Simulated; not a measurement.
# OsO: convergence with k mesh

OsO:

```
CELL_PARAMETERS angstrom
3.32112 0.00000 0.00000
-1.66056 2.87617 0.00000
0.00000 0.00000 4.65903
ATOMIC_POSITIONS crystal
Os 0.00000 0.00000 0.50000
O 0.00000 0.00000 0.00000
```

The cell was built by a generator and needn't be a form met in nature.

* Program: an electronic-structure code
* Task: convergence study
* Functional: PBE
* Potentials or basis: built-in PAW
* Cutoff: 420 eV (not typed: the program's choice for these potentials)
* k mesh: 3 × 3 × 2
* Occupations: gaussian, width 0.05 eV
* Spin: spin-orbit coupling, no magnetisation

These are the settings of the first run; the series varies k mesh, with any setting tied to it.

Hardware: 2 threads of Arm Neoverse V2, on a shared host.

```csv
k mesh,"energy less the tightest run, at zero smearing (meV/atom)",pressure (GPa),SCF cycles,CPU time (s),peak memory (GiB)
3 × 3 × 2,166.80,-37.24,14,2.4,0.33
4 × 4 × 2,-24.89,-39.63,14,2.7,0.33
4 × 4 × 3,-40.92,-39.12,16,2.9,0.33
5 × 5 × 3,10.79,-38.62,11,2.7,0.34
7 × 7 × 4,1.56,-38.58,13,6.4,0.39
8 × 8 × 5,10.39,-38.52,14,8,0.39
10 × 10 × 7,-1.70,-38.62,11,12,0.43
13 × 13 × 8,-1.96,-38.65,11,21,0.51
15 × 15 × 9,0.00,-38.64,11,29,0.55
```

Against the tightest run, the pressure stays within 0.1 GPa from 10 × 10 × 7 on. Not settled before the last step: the energy (to 1 meV/atom). Meshes of other sizes hit other points, so gaps and Fermi surfaces needn't settle smoothly. The tightest run that finished is the yardstick and may itself not be fully converged.

Caveat, for the tightest run too: the pressure on the cell as given is tens of GPa.
